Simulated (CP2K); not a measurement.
# CH9BSSi (SMILES [BH3-][S+](C)[SiH3]), step by step

Wanted: a structure relaxation (AM1), then vibrational wavenumbers of CH9BSSi. 

Program for the calculation: CP2K 2026.2.

2 further runs of the same task are left out: 2 set aside as unsound or not needed.

### 1 The molecule

The species is CH9BSSi (13 atoms), meant as a singlet with charge 0. As SMILES, `[BH3-][S+](C)[SiH3]`. All atoms were displaced at random from a relaxed shape. The run starts from this shape.

Bond lengths: B1–S2 2.007 Å, S2–C3 1.819 Å, S2–Si4 2.088 Å, B1–H5 1.153 Å, B1–H6 1.160 Å, B1–H7 1.145 Å, C3–H8 1.129 Å, C3–H9 1.143 Å, C3–H10 1.079 Å, Si4–H11 1.381 Å, Si4–H12 1.446 Å, Si4–H13 1.523 Å. Some angles: B1–S2–C3 98.5°, B1–S2–Si4 103.7°, C3–S2–Si4 99.1°, S2–B1–H5 98.8°, S2–B1–H6 104.1°, S2–B1–H7 106.5°, S2–C3–H8 109.2°, S2–C3–H9 112.1°, S2–C3–H10 113.3°, S2–Si4–H11 111.7°.

### 2 A structure relaxation at AM1 (run 1)

File molecule.xyz:

```xyz
13

B     -1.189978     0.635397     1.217269
S      0.406145     0.842308     0.018418
C      1.385470    -0.563278     0.630479
Si    -0.230395     0.034131    -1.798445
H     -1.851626     1.469485     0.774291
H     -1.567487    -0.440270     1.002281
H     -0.819289     0.815975     2.285118
H      2.225880    -0.773703    -0.094036
H      1.870482    -0.341773     1.641423
H      0.809716    -1.468969     0.737951
H     -0.945523    -1.133456    -1.615805
H      0.976056    -0.114436    -2.580841
H     -1.054576     1.170051    -2.389519
```

File run.inp:

```
&GLOBAL
  PROJECT_NAME run
  RUN_TYPE GEO_OPT
  PRINT_LEVEL LOW
&END GLOBAL
&FORCE_EVAL
  METHOD Quickstep
  &DFT
    &QS
      METHOD AM1
      EPS_DEFAULT 1.0E-10
      &SE
        &COULOMB
          CUTOFF [angstrom] 50
          RC_RANGE [angstrom] 0
        &END COULOMB
        &EXCHANGE
          CUTOFF [angstrom] 50
          RC_RANGE [angstrom] 0
        &END EXCHANGE
      &END SE
    &END QS
    &POISSON
      PERIODIC NONE
      POISSON_SOLVER ANALYTIC
    &END POISSON
    &SCF
      SCF_GUESS ATOMIC
      EPS_SCF 1.0E-07
      MAX_SCF 100
      ADDED_MOS 2
      &DIAGONALIZATION
        ALGORITHM STANDARD
      &END DIAGONALIZATION
      &MIXING
        METHOD DIRECT_P_MIXING
        ALPHA 0.4
      &END MIXING
    &END SCF
    &PRINT
      &MOMENTS
        PERIODIC F
        REFERENCE COM
        MAX_MOMENT 1
      &END MOMENTS
      &MULLIKEN OFF
      &END MULLIKEN
      &HIRSHFELD OFF
      &END HIRSHFELD
    &END PRINT
  &END DFT
  &SUBSYS
    &CELL
      ABC 12.1 10.9 12.9
      PERIODIC NONE
    &END CELL
    &TOPOLOGY
      COORD_FILE_NAME molecule.xyz
      COORD_FILE_FORMAT XYZ
      &CENTER_COORDINATES
      &END CENTER_COORDINATES
    &END TOPOLOGY
  &END SUBSYS
&END FORCE_EVAL
&MOTION
  &GEO_OPT
    OPTIMIZER BFGS
    MAX_ITER 100
    MAX_FORCE 1.0E-04
    RMS_FORCE 6.7E-05
  &END GEO_OPT
  &PRINT
    &TRAJECTORY
      &EACH
        GEO_OPT 1
      &END EACH
    &END TRAJECTORY
    &FORCES ON
      &EACH
        GEO_OPT 1
      &END EACH
    &END FORCES
    &RESTART OFF
    &END RESTART
    &RESTART_HISTORY OFF
    &END RESTART_HISTORY
  &END PRINT
&END MOTION
```

Command:

```console
$ OMP_NUM_THREADS=1 cp2k.psmp run.inp > run.out
```

Output, shortened:

```text
CP2K| version string:                                       CP2K version 2026.2
[...]
 GLOBAL| Method name                                                        CP2K
[...]
 GLOBAL| Run type                                                        GEO_OPT
[...]
                             - Atoms:                                         13
[...]
                             - Spherical basis functions:                     25
[...]
 Number of electrons:                                                         26
[...]
     1 P_Mix/Diag. 0.40E+00    0.0     0.73525584       -16.1162274192 -1.61E+01
[...]
  *** SCF run converged in    22 steps ***
[...]
 ENERGY| Total FORCE_EVAL ( QS ) energy [hartree]            -21.984919121382596
[...]
 OPT| Step number                                                              0
[...]
 OPT| Total energy [hartree]                                      -21.9849191214
[...]
 OPT| Step number                                                             18
[...]
 OPT| Total energy [hartree]                                      -22.0166390967
[...]
 OPT| Step number                                                             19
[...]
 OPT| Total energy [hartree]                                      -22.0166396203
[...]
 ***                    GEOMETRY OPTIMIZATION COMPLETED                      ***
[...]
     9 DIIS/Diag.  0.11E-06    0.0     0.00000006       -22.0166396203 -2.63E-13
  *** SCF run converged in     9 steps ***
  Core-core repulsion energy [eV]:                           1551.72850157609469
  Core Hamiltonian energy [eV]:                              -875.98779854992540
  Two-electron integral energy [eV]:                        -2549.68786993157346
  Electronic energy [eV]:                                   -2150.83173351571213
  Total energy [eV]:                                         -599.10323193961744
  Atomic reference energy [eV]:                               599.04365526552033
  Heat of formation [kcal/mol]:                                -1.37387085153358
[...]
 SE_DIPOLE| Moment [Debye]         -3.13546985       1.38949669       2.54189116
 SE_DIPOLE| Derivative [a.u.]       0.00000000       0.00000000       0.00000000
 ENERGY| Total FORCE_EVAL ( QS ) energy [hartree]            -22.016639620306186
[...]
```

Run time: 2.2 s. Hardware: 1 thread of AMD EPYC 7R43 (Zen 3), shared host; peak memory 0.18 GiB.

The path in brief:

```csv
step,energy from the first frame kept (eV),largest force (eV/Å)
1,0.0000,1.4347
2,-0.1263,0.5886
3,-0.1616,0.2900
4,-0.1736,0.1860
5,-0.1768,0.0777
6,-0.1787,0.0659
7,-0.1801,0.0891
8,-0.1818,0.0881
9,-0.1833,0.0611
10,-0.1845,0.0452
11,-0.1853,0.0477
12,-0.1859,0.0505
13,-0.1864,0.0353
14,-0.1866,0.0155
15,-0.1866,0.0096
16,-0.1867,0.0101
17,-0.1867,0.0072
18,-0.1867,0.0059
19,-0.1867,0.0050
20,-0.1867,0.0050
```

After the run. Bond lengths: B1–S2 1.881 Å, S2–C3 1.756 Å, S2–Si4 2.346 Å, B1–H5 1.203 Å, B1–H6 1.197 Å, B1–H7 1.202 Å, C3–H8 1.112 Å, C3–H9 1.117 Å, C3–H10 1.113 Å, Si4–H11 1.462 Å, Si4–H12 1.462 Å, Si4–H13 1.462 Å. Some angles: B1–S2–C3 106.9°, B1–S2–Si4 102.3°, C3–S2–Si4 100.3°, S2–B1–H5 96.7°, S2–B1–H6 110.8°, S2–B1–H7 98.4°, S2–C3–H8 111.1°, S2–C3–H9 106.6°, S2–C3–H10 112.8°, S2–Si4–H11 110.1°.

### 3 Vibrational wavenumbers at AM1 (run 2)

File run.py:

```python
import numpy as np
from ase import Atoms
from ase.calculators.cp2k import CP2K
from ase.vibrations import Vibrations
from ase.thermochemistry import IdealGasThermo

atoms = Atoms(['B', 'S', 'C', 'Si', 'H', 'H', 'H', 'H', 'H', 'H', 'H', 'H', 'H'],
              positions=[(4.673556, 6.063719, 7.823185),
                         (6.264633, 6.229002, 6.833048),
                         (7.292851, 4.881423, 7.291835),
                         (5.595004, 5.535596, 4.694502),
                         (4.078703, 6.958262, 7.282722),
                         (4.201577, 4.972076, 7.689295),
                         (5.121439, 6.289583, 8.915924),
                         (8.105662, 4.727455, 6.548255),
                         (7.752258, 5.151267, 8.273825),
                         (6.726166, 3.932321, 7.423265),
                         (4.838604, 4.287403, 4.784541),
                         (6.805214, 5.336691, 3.899237),
                         (4.776566, 6.613357, 4.141250)])
atoms.set_cell([12.0, 11.0, 13.0])
atoms.center()
template = """
&FORCE_EVAL
 METHOD QUICKSTEP
 &DFT
  ! Quickstep
  &QS
   METHOD AM1
   EPS_DEFAULT 1.0E-10
   &SE
    &COULOMB
     CUTOFF [angstrom] 50
     RC_RANGE [angstrom] 0
    &END COULOMB
    &EXCHANGE
     CUTOFF [angstrom] 50
     RC_RANGE [angstrom] 0
    &END EXCHANGE
   &END SE
  &END QS
  &POISSON
   PERIODIC NONE
   POISSON_SOLVER ANALYTIC
  &END POISSON
  &SCF
   SCF_GUESS ATOMIC
   EPS_SCF 1.0E-08
   MAX_SCF 100
   ADDED_MOS 2
   &DIAGONALIZATION
    ALGORITHM STANDARD
   &END DIAGONALIZATION
   &MIXING
    METHOD DIRECT_P_MIXING
    ALPHA 0.4
   &END MIXING
  &END SCF
  &PRINT
   &MOMENTS
    PERIODIC F
    REFERENCE COM
    MAX_MOMENT 1
   &END MOMENTS
   &MULLIKEN OFF
   &END MULLIKEN
   &HIRSHFELD OFF
   &END HIRSHFELD
  &END PRINT
 &END DFT
 &SUBSYS
 &END SUBSYS
&END FORCE_EVAL
"""
calculator = CP2K(command="cp2k.psmp -s", label="run", inp=template, basis_set=None, basis_set_file=None, potential_file=None, pseudo_potential=None, xc=None, cutoff=None, max_scf=None, charge=None, uks=False,
            force_eval_method=None, print_level="LOW", poisson_solver=None, stress_tensor=False)
atoms.calc = calculator
energy = atoms.get_potential_energy()
print(f"energy {energy:.6f} eV")
vib = Vibrations(atoms, delta=0.01)
vib.run()
vib.summary()
modes = vib.get_energies()[-33:]
thermo = IdealGasThermo(vib_energies=modes, potentialenergy=energy, atoms=atoms, geometry="nonlinear", symmetrynumber=1, spin=0, ignore_imag_modes=True)
thermo.get_gibbs_energy(temperature=500, pressure=101325.0)
```

Command:

```console
$ OMP_NUM_THREADS=1 python run.py
```

Output:

```text
energy -599.103232 eV
---------------------
  #    meV     cm^-1
---------------------
  0    1.2i      9.6i
  1    0.5i      3.7i
  2    0.0i      0.1i
  3    0.0i      0.0i
  4    0.0       0.2
  5    0.5       4.1
  6    2.4      19.7
  7    4.8      38.9
  8   11.4      92.2
  9   12.5     100.5
 10   18.6     149.8
 11   21.9     176.3
 12   52.0     419.7
 13   56.1     452.6
 14   57.5     464.0
 15   67.7     546.0
 16   84.2     678.8
 17   87.4     705.3
 18   89.2     719.4
 19   94.0     758.3
 20   98.6     795.0
 21   99.4     801.8
 22  114.5     923.4
 23  117.1     944.8
 24  132.9    1072.3
 25  141.2    1138.8
 26  145.5    1173.4
 27  167.0    1347.3
 28  168.8    1361.2
 29  169.8    1369.6
 30  276.6    2230.6
 31  277.1    2235.2
 32  277.6    2238.9
 33  378.9    3055.9
 34  381.5    3076.9
 35  390.8    3152.1
 36  392.0    3161.6
 37  400.5    3229.9
 38  401.9    3241.5
---------------------
Zero-point energy: 2.596 eV
Enthalpy components at T = 500.00 K:
===============================
Enthalpy components at T = 500.00 K:
===============================
E_pot               -599.103 eV
E_ZPE                  2.596 eV
Cv_trans (0->T)        0.065 eV
Cv_rot (0->T)          0.065 eV
Cv_vib (0->T)          0.426 eV
-------------------------------
U                   -595.952 eV
===============================
(C_v -> C_p)           0.043 eV
-------------------------------
H                   -595.909 eV
===============================

Entropy components at T = 500.00 K and P = 101325.0 Pa:
=================================================
{"":15s}{"S":13s}     {"T*S:13s}
S_trans (1 bar)    0.0018241 eV/K        0.912 eV
S_rot              0.0012175 eV/K        0.609 eV
S_elec             0.0000000 eV/K        0.000 eV
S_vib              0.0019087 eV/K        0.954 eV
S (1 bar -> P)    -0.0000011 eV/K       -0.001 eV
-------------------------------------------------
S                  0.0049492 eV/K        2.475 eV
=================================================

Free energy components at T = 500.00 K and P = 101325.0 Pa:
=======================
    H       -595.909 eV
 -T*S         -2.475 eV
-----------------------
    G       -598.383 eV
=======================
```

run.out, shortened:

```text
CP2K| version string:                                       CP2K version 2026.2
[...]
 GLOBAL| Method name                                                        CP2K
[...]
 GLOBAL| Run type                                                   ENERGY_FORCE
[...]
 *** WARNING in qs_kind_types.F:2264 :: Information provided in the input ***
 *** file regarding BASIS for KIND <B> will be ignored!                   ***
 *** WARNING in qs_kind_types.F:2264 :: Information provided in the input ***
 *** file regarding BASIS for KIND <S> will be ignored!                   ***
 *** WARNING in qs_kind_types.F:2264 :: Information provided in the input ***
 *** file regarding BASIS for KIND <C> will be ignored!                   ***
 *** WARNING in qs_kind_types.F:2264 :: Information provided in the input ***
 *** file regarding BASIS for KIND <Si> will be ignored!                  ***
[...]
                             - Atoms:                                         13
[...]
                             - Spherical basis functions:                     25
[...]
 Number of electrons:                                                         26
[...]
     1 P_Mix/Diag. 0.40E+00    0.0     0.73369220       -16.1802812109 -1.62E+01
[...]
  *** SCF run converged in    38 steps ***
[...]
 ENERGY| Total FORCE_EVAL ( QS ) energy [hartree]            -22.016639620600621
[...]
  *** SCF run converged in    32 steps ***
  Core-core repulsion energy [eV]:                           1552.13667498343943
  Core Hamiltonian energy [eV]:                              -875.88733376364439
  Two-electron integral energy [eV]:                        -2550.70121272862934
  Electronic energy [eV]:                                   -2151.23794012795861
  Total energy [eV]:                                         -599.10126514451952
  Atomic reference energy [eV]:                               599.04365526552033
  Heat of formation [kcal/mol]:                                -1.32851547550780
[...]
 SE_DIPOLE| Moment [Debye]         -3.15580320       1.37902180       2.53943245
 SE_DIPOLE| Derivative [a.u.]       0.00000000       0.00000000       0.00000000
 ENERGY| Total FORCE_EVAL ( QS ) energy [hartree]            -22.016567341913174
[...]
    13 DIIS/Diag.  0.78E-07    0.0     0.00000005       -22.0165651331 -4.97E-14
[...]
```

Run time: 8.4 s. Hardware: 1 thread of AMD EPYC 7R43 (Zen 3), shared host; peak memory 0.18 GiB.

### 4 Summary of results

| quantity | value |
| --- | --- |
| run 1, AM1: total energy at the end | -22.01664 Eh |
| run 1, AM1: dipole moment | 4.27 D |
| run 1, AM1: heat of formation | -1.4 kcal/mol |
| run 2, AM1: lowest harmonic wavenumber | 20 cm⁻¹ |
| run 2, AM1: highest harmonic wavenumber | 3242 cm⁻¹ |
| run 2, AM1: zero-point energy | 250.5 kJ/mol |
| run 2, AM1: ideal-gas entropy at 500 K (symmetry number 1 as used) | 114.1 cal/(mol K) |

**Reading.** The optimisation (run 1, AM1) took 19 steps. All 33 modes (run 2, AM1) are real, though the softest (20 cm⁻¹) is within numerical noise.
